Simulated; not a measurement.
**Li3ReBi: one candidate structure**

Where does Li3ReBi go from the start given, BaTiO3 type (P4/mmm, No. 123)?

Method: DFT PBE, scalar-relativistic, plane waves, PAW.

### Step 1. The starting structure

It takes space group P4/mmm (No. 123, tetragonal). Conventional cell: a = 4.118 Å, b = 4.118 Å, c = 4.137 Å, α = 90.00°, β = 90.00°, γ = 90.00°. Li (site symmetry 4/mmm) is surrounded by 2 Bi at 2.07 Å. Around Li (site symmetry mmm) lie 2 Bi at 2.06 Å. Re (site symmetry 4/mmm) is surrounded by 12 Li at 2.91 to 2.92 Å. Bi (site symmetry 4/mmm) has 6 Li at 2.06 to 2.07 Å in its first shell of neighbours.

As a file:

```cif
data_structure
_symmetry_space_group_name_H-M 'P 1'
_symmetry_Int_Tables_number 1
_cell_length_a 4.1178
_cell_length_b 4.1178
_cell_length_c 4.1365
_cell_angle_alpha 90.000
_cell_angle_beta 90.000
_cell_angle_gamma 90.000
_cell_volume 70.14
loop_
_atom_site_label
_atom_site_type_symbol
_atom_site_fract_x
_atom_site_fract_y
_atom_site_fract_z
_atom_site_occupancy
Li1 Li 0.50000 0.50000 0.00000 1
Li2 Li 0.50000 0.00000 0.50000 1
Li3 Li 0.00000 0.50000 0.50000 1
Re1 Re 0.00000 0.00000 0.00000 1
Bi1 Bi 0.50000 0.50000 0.50000 1
```

### Step 2. Probe: one point at the start

Contents of input.yaml:

```yaml
crystal:
  lattice:
    - [4.1178078238, 0.0, 0.0]
    - [0.0, 4.1178078238, 0.0]
    - [0.0, 0.0, 4.1365447863]
  atoms:
    - { symbol: Li, position: [0.5, 0.5, 0.0] }
    - { symbol: Li, position: [0.5, 0.0, 0.5] }
    - { symbol: Li, position: [0.0, 0.5, 0.5] }
    - { symbol: Re, position: [0.0, 0.0, 0.0] }
    - { symbol: Bi, position: [0.5, 0.5, 0.5] }
basis:
  ecutwfc: 420
kpoints:
  mp_grid: { grid: [4, 4, 4] }
hamiltonian:
  xc: pbe
scf:
  occupations: { method: gaussian, width: 0.1 }
  lower_state_search: "off"
output:
  forces: true
  stress: true
  eigenvalues: true
```

On the command line:

```
dft run input.yaml --threads 1 --pin off --max-ram 2560MiB --backend cpu --events-out ev --progress --plain --runs-dir out
```

Log, cut to the lines that bear on the results:

```text
Warning: RAYON_NUM_THREADS=1 ignored (pool sized by the plan → 1); use --threads N
[...]
Pseudopotentials: kind: paw
Pseudopotential: Li, paw, valence charge 3, recommended cutoff 420 eV (normal), Li.paw
Pseudopotential: Re, paw, valence charge 15, recommended cutoff 420 eV (normal), Re.paw
Pseudopotential: Bi, paw, valence charge 15, recommended cutoff 420 eV (normal), Bi.paw
Functional definition: PBE
[...]
Crystal: 5 atoms, lattice volume = 70.141 Å³
Basis set: ecut = 420 eV, 1357 PW (Γ), exchange–correlation on 60×60×60 points (8 copies of the dense FFT grid, shifted against one another)
Bands: 25, of which v1, the nominal top of the filled ones, is band 20 counted from 1 (19 counted from 0)
Symmetry: 16 space group operations
[...]
SCF converged after 7 iterations
Free energy (F): -23868.936351 eV
[...]
E sigma→0 (E₀):  -23868.918869 eV
Entropy (-TS):   -0.034965 eV (-6.993 meV/atom)
Fermi energy:    12.125629 eV
[...]
--- Forces (eV/Å), atoms counted from 1 ---
  atom   1  Li     0.00000000    -0.00000000     0.00000000
  atom   2  Li    -0.00000000    -0.00000000     0.00000000
  atom   3  Li     0.00000000     0.00000000     0.00000000
  atom   4  Re    -0.00000000     0.00000000     0.00000000
  atom   5  Bi     0.00000000     0.00000000     0.00000000
[...]
--- Stress (GPa, compression-positive) ---
       29.737095       0.000000       0.000000
        0.000000      29.737095       0.000000
        0.000000       0.000000      28.809174
  P = ⅓ Tr σ = 29.4278 GPa (294.278 kbar)
--- Band table (eV; the first three rows and the last of 18) ---
[... band rows left out ...]
[...]
```

Wall time 2 s (1 thread of Arm Neoverse V2, shared host); peak memory 0.34 GiB.

The probe gives pressure 29.4 GPa, largest force 0.00 eV/Å, gap on this mesh none (metal). With stress or forces this large, a rough relaxation on a coarse mesh goes ahead of the careful one.

(Continued in part 2 of 3.)
